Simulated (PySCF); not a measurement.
# CsF (CsF): the cost of one run

Programs: PySCF 2.14.0, with routines of our own; each step states its level. All values are computed. Atoms count from 0.

## 1. The starting structure

2 atoms, charge 0, multiplicity 1; geometry from: GFN2-xTB.

## 2. Optimising the geometry at PBE0-D3(BJ)/def2-SVP

The job: settings as JSON, then the geometry in Å.

```
{"job": {"xc": "PBE0", "basis": "def2-SVP", "d3": "d3bj", "grid": 1, "maxiter": 30, "shake": 0.01, "kind": "geom"}, "charge": 0, "multiplicity": 1}
F      1.175620    -0.027960     0.000750
Cs    -1.158130    -0.000860    -0.012870
```

On the command line:

```
$ OMP_NUM_THREADS=1 python heavy_run.py task.json out
```

This one command runs all jobs of the session in turn.

Q: Estimate the wall time and peak memory of this first job on 1 thread of Arm Neoverse V1, shared host.

About 6.2 s, with a peak of 0.25 GiB.
